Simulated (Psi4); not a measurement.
# PBE0/def2-SVP run of SiHCl2OF (SMILES O[Si](F)(Cl)Cl)

What is the vertical ionisation energy of SiHCl2OF at PBE0/def2-SVP? 

The calculation is run with Psi4 1.11.

## Step 1: The structure to begin with

SiHCl2OF: 6 atoms, total charge 0, spin state singlet. As SMILES, `O[Si](F)(Cl)Cl`. Geometry: relaxed at PBE0-D4/def2-TZVP. This is one conformer, not always the lowest.

Bond lengths: O1–Si2 1.612 Å, Si2–F3 1.579 Å, Si2–Cl4 2.026 Å, Si2–Cl5 2.011 Å, O1–H6 0.959 Å. Angles: O1–Si2–F3 111.1°, O1–Si2–Cl4 111.7°, O1–Si2–Cl5 107.8°, F3–Si2–Cl4 106.6°, F3–Si2–Cl5 108.3°, Cl4–Si2–Cl5 111.3°, Si2–O1–H6 118.9°.

## Step 2: Energy and forces at PBE0/def2-SVP

Contents of job.in:

```
memory 2.2 GB

molecule {
  O     -0.507700     0.453700     1.122500
  Si     0.219500     0.013400    -0.247400
  F      1.583200    -0.726700     0.044400
  Cl    -0.921300    -1.272900    -1.319600
  Cl     0.618000     1.683900    -1.294500
  H     -0.949600    -0.215500     1.648500
  symmetry c1
  no_reorient
  no_com
}

set puream true
set e_convergence 1e-09
set d_convergence 1e-08
set scf_type pk
set dft_radial_points 99
set dft_spherical_points 590

result, w = gradient("pbe0/def2-SVP", return_wfn=True)
oeprop(w, "LOWDIN_CHARGES", "QUADRUPOLE", "MAYER_INDICES")
```

Command:

```bash
$ psi4 job.in job.out -n 1
```

job.out:

```text
[...]
  Running in c1 symmetry.
[...]
  Nuclear repulsion =  382.547113407934035
[...]
  Multiplicity = 1
[...]
  Nalpha       = 33
  Nbeta        = 33
[...]
    Number of basis functions: 87
[...]
   @RKS iter   1: -1384.49293904943193   -2.83516e-02   7.79849e-03 ADIIS/DIIS
[...]
   @RKS iter  11: -1384.65928948825353   -8.86757e-12   8.18400e-09 DIIS
[...]
  @RKS Final Energy: -1384.65928948825353
   => Energetics <=
    Nuclear Repulsion Energy =            382.5471134079340345
    One-Electron Energy =               -2677.3030633047264928
    Two-Electron Energy =                 982.9768720610638866
    DFT Exchange-Correlation Energy =     -72.8802116525248778
    Empirical Dispersion Energy =           0.0000000000000000
    VV10 Nonlocal Energy =                  0.0000000000000000
    Total Energy =                      -1384.6592894882535347
[...]
  -Total Gradient:
     Atom            X                  Y                   Z
    ------   -----------------  -----------------  -----------------
       1        0.004550877694    -0.004945616539    -0.008925528459
       2        0.010061753915    -0.005648418422     0.008103707558
       3       -0.018412791703     0.010211428657    -0.003874749189
       4        0.003441901502     0.003822192922     0.003255446465
       5       -0.001245868218    -0.005368400179     0.003670000579
       6        0.001598519319     0.001927478577    -0.002213085045
[...]
 Multipole Moments:
 ------------------------------------------------------------------------------------
     Multipole            Electronic (a.u.)      Nuclear  (a.u.)        Total (a.u.)
 ------------------------------------------------------------------------------------
 L = 1.  Multiply by 2.5417464519 to convert [e a0] to [Debye]
 Dipole X            :        -13.9980140           13.5200456           -0.4779684
 Dipole Y            :         -7.9646875            7.6503672           -0.3143202
 Dipole Z            :         70.1747331          -69.6840288            0.4907042
 Magnitude           :                                                    0.7536854
 L = 2.  Multiply by 1.3450342976 to convert [e a0^2] to [Debye ang]
 Quadrupole XX       :       -204.1512496          168.2658567          -35.8853929
 Quadrupole XY       :        -90.4553108           91.6899699            1.2346592
[...]
```

Run time: 9.9 s. Hardware: 1 thread of Intel Xeon 6975P-C (Granite Rapids), shared host; peak memory 0.93 GiB.

## Step 3: The doublet cation

Contents of input.in:

```
memory 2.2 GB

molecule mol {
  1 2
  O     -0.507700     0.453700     1.122500
  Si     0.219500     0.013400    -0.247400
  F      1.583200    -0.726700     0.044400
  Cl    -0.921300    -1.272900    -1.319600
  Cl     0.618000     1.683900    -1.294500
  H     -0.949600    -0.215500     1.648500
  units angstrom
  symmetry c1
  no_reorient
  no_com
}

set reference uks
set puream true
set e_convergence 1e-09
set d_convergence 1e-08
set scf_type pk
set dft_radial_points 99
set dft_spherical_points 590
set maxiter 100

e_tot, wfn = gradient("pbe0/def2-SVP", return_wfn=True)
oeprop(wfn, "QUADRUPOLE", "LOWDIN_CHARGES", "DIPOLE")
```

Command:

```bash
$ psi4 -n 1 input.in input.out
```

input.out:

```text
[...]
  Running in c1 symmetry.
[...]
  Nuclear repulsion =  382.547113407934035
[...]
  Multiplicity = 2
[...]
  Nalpha       = 33
  Nbeta        = 32
[...]
    Number of basis functions: 87
[...]
   @UKS iter   1: -1384.04925218005314    4.15335e-01   7.73169e-03 DIIS/ADIIS
[...]
   @UKS iter  25: -1384.22470120463367   -6.82121e-12   5.69049e-09 DIIS
[...]
   @S^2 Observed:                7.552366888E-01
[...]
  @UKS Final Energy: -1384.22470120463367
   => Energetics <=
    Nuclear Repulsion Energy =            382.5471134079340345
    One-Electron Energy =               -2660.9177802495623837
    Two-Electron Energy =                 966.7155573294796795
    DFT Exchange-Correlation Energy =     -72.5695916924848348
    Empirical Dispersion Energy =           0.0000000000000000
    VV10 Nonlocal Energy =                  0.0000000000000000
    Total Energy =                      -1384.2247012046336749
  UHF NO Occupations:
  HONO-2 :   31  A 1.9993331
  HONO-1 :   32  A 1.9985643
[...]
  -Total Gradient:
     Atom            X                  Y                   Z
    ------   -----------------  -----------------  -----------------
       1        0.007379846153    -0.005841845362     0.010034613790
       2       -0.018496684995     0.007920102440    -0.022418455311
       3       -0.003796154899     0.002094726369     0.002786252879
       4        0.008912083460     0.000657040384     0.012066569866
       5        0.001630527440    -0.009997185495     0.013043346679
       6        0.004365346290     0.005166249650    -0.015496803717
[...]
 Multipole Moments:
 ------------------------------------------------------------------------------------
     Multipole            Electronic (a.u.)      Nuclear  (a.u.)        Total (a.u.)
 ------------------------------------------------------------------------------------
 L = 1.  Multiply by 2.5417464519 to convert [e a0] to [Debye]
 Dipole X            :        -14.1983957           13.5200456           -0.6783501
 Dipole Y            :         -7.6637034            7.6503672           -0.0133361
 Dipole Z            :         68.7107133          -69.6840288           -0.9733155
 Magnitude           :                                                    1.1864568
 L = 2.  Multiply by 1.3450342976 to convert [e a0^2] to [Debye ang]
 Quadrupole XX       :       -199.5173796          168.2658567          -31.2515228
 Quadrupole XY       :        -87.1366615           91.6899699            4.5533085
[...]
```

It took 23 s on 1 thread of Intel Xeon 6975P-C (Granite Rapids), shared host; peak memory 0.93 GiB.

## Step 4: What came out

At PBE0/def2-SVP:

| quantity | value |
| --- | --- |
| singlet SiHCl2OF: total energy | -1384.65929 Eh |
| singlet SiHCl2OF: dipole moment | 1.92 D |
| singlet SiHCl2OF: HOMO energy | -9.44 eV |
| singlet SiHCl2OF: LUMO energy | 0.66 eV |
| singlet SiHCl2OF: HOMO–LUMO gap | 10.10 eV |
| singlet SiHCl2OF: largest force on an atom | 1.101 eV/Å |
| doublet cation: total energy | -1384.22470 Eh |
| doublet cation: HOMO energy (highest over α and β) | -15.83 eV |
| doublet cation: LUMO energy (lowest over α and β) | -14.15 eV |
| doublet cation: ⟨S²⟩ | 0.755 |
| doublet cation: largest force on an atom | 1.549 eV/Å |
| vertical ionisation energy (to the doublet cation) | 11.826 eV |

**Reading.** Removing an electron at fixed nuclei costs 11.83 eV (1141 kJ/mol). The largest force (singlet SiHCl2OF) is 1.10 eV/Å: the shape isn't a stationary point for this species at this level. −ε(HOMO) before ionisation, 9.44 eV, is 2.39 eV below this ionisation energy. With no_com the log's rotational constants are taken about the origin, not the centre of mass, so they aren't the molecule's.
